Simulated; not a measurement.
This script drives the DFT code, driven from Python.

`alloy_snse.py`:
```python
# -*- coding: utf-8 -*-
"""Ordered Se-Te cells across composition, after relaxing cells and atoms."""

from collections import Counter
import csv
import warnings

import dft as az
import numpy as np

K_SPACING = 0.3
FILLING = "gaussian"
SIGMA = 0.01


def rocksalt(first, second, a):
    return (
        az.Lattice.fcc(a)
        .space_group(225)
        .atom(first, [0, 0, 0])
        .atom(second, [0.5, 0.5, 0.5])
        .primitive()
    )

A_FIRST, A_LAST = 6.02, 6.3


def ground_state(name, crystal):
    calc = (
        crystal.calculation()
        .functional(az.Functional.PBESOL)
        .basis(19 * az.Ha)
        .kpoints(spacing=K_SPACING)
        .occupations(FILLING, width=SIGMA)
        .band_table()
    )
    calc = calc.relax(force_tolerance=0.03, max_steps=40, cell=True)
    return calc.run()

def relaxed_twice(name, crystal):
    # the second pass draws mesh and plane waves anew for the relaxed cell
    first = ground_state(name, crystal)
    again = az.Crystal(lattice=az.Lattice.of(first.lattice.cell_ang))
    for site in first.report["lattice"]["sites"]:
        again = again.atom(site["symbol"], site["position_frac"])
    return ground_state(name, again)


def volume_per_atom(outcome):
    return abs(np.linalg.det(outcome.lattice.cell_ang)) / len(outcome.lattice.sites)


def counts(outcome):
    return Counter(site.symbol for site in outcome.lattice.sites)


def gap_ev(outcome):
    # nan where the run reports no band edges: a metal, overlapping bands, or a gap that is small against the smearing
    edges = outcome.report.get("band_edges_ev")
    return edges[1] - edges[0] if edges else float("nan")


def main():
    warnings.simplefilter("ignore")

    # ordered cells: the first k mixed sites take the second element
    phases = {}
    for k in range(4 + 1):
        a = A_FIRST + (A_LAST - A_FIRST) * k / 4
        cell = rocksalt("Sn", "Se", a).conventional().resolved()
        sites = [site.position for site in cell.sites if site.symbol == "Se"]
        for position in sites[:k]:
            cell = cell.substitution("Te", at=position, replaces="Se")
        phases[f"Se{4 - k}Te{k}"] = cell.resolved()

    done = {name: relaxed_twice(name, crystal) for name, crystal in phases.items()}

    # mixing quantities against the straight line between the end members, both on this lattice
    x = {name: counts(o)["Te"] / (counts(o)["Se"] + counts(o)["Te"]) for name, o in done.items()}
    first, last = min(x, key=x.get), max(x, key=x.get)
    energy = {name: o.report["energy_sigma0_ev"] / len(o.lattice.sites) for name, o in done.items()}
    volume = {name: volume_per_atom(o) for name, o in done.items()}
    rows = []
    for name in sorted(done, key=x.get):
        line = lambda table: (1 - x[name]) * table[first] + x[name] * table[last]
        rows.append((name, x[name], 1000 * (energy[name] - line(energy)), volume[name], 100 * (volume[name] / line(volume) - 1), gap_ev(done[name])))
    with open("alloy.csv", "w", newline="") as handle:
        writer = csv.writer(handle)
        writer.writerow(["cell", "x(Te)", "E_mix (meV/atom)", "V (A^3/atom)", "excess V (%)", "gap (eV)"])
        writer.writerows([round(v, 4) if isinstance(v, float) else v for v in row] for row in rows)
    print(open("alloy.csv").read())
    xs, gaps = np.array([row[1] for row in rows]), np.array([row[5] for row in rows])
    bow = xs * (1 - xs)
    if np.isfinite(gaps).all():
        print("bowing parameter of these cells", round(float(bow @ ((1 - xs) * gaps[0] + xs * gaps[-1] - gaps) / (bow @ bow)), 2), "eV")


if __name__ == "__main__":
    main()
```

It is started by `python alloy_snse.py`. How long does it take on 1 thread of Arm Neoverse V1 (shared host), and how much memory does it need?

It took about 9.8 min, with a peak of 0.8 GiB, for 10 runs of the engine.

```console
$ python alloy_snse.py
cell,x(Te),E_mix (meV/atom),V (A^3/atom),excess V (%),gap (eV)
Se4Te0,0.0,0.0,26.1811,0.0,0.7503
Se3Te1,0.25,25.2875,27.4295,0.229,nan
Se2Te2,0.5,32.4087,28.6501,0.3419,nan
Se1Te3,0.75,22.9375,29.8087,0.2372,0.0947
Se0Te4,1.0,0.0,30.9238,0.0,0.1742
```

Semilocal functionals can close the gap of narrow semiconductors, so an overlap this small needn't be real. The meshes are coarse for the metals among these phases, whose energies can be off by up to 40 meV an atom. Gaps and levels are Kohn-Sham values on a finite set of k-points, without spin-orbit coupling. These are small ordered cells, with both end members on the same lattice, which need not be their own; they aren't random solutions. Differences under about 40 meV an atom lie within the error of mesh and functional. The cells are prototypes set up for this calculation and needn't exist.
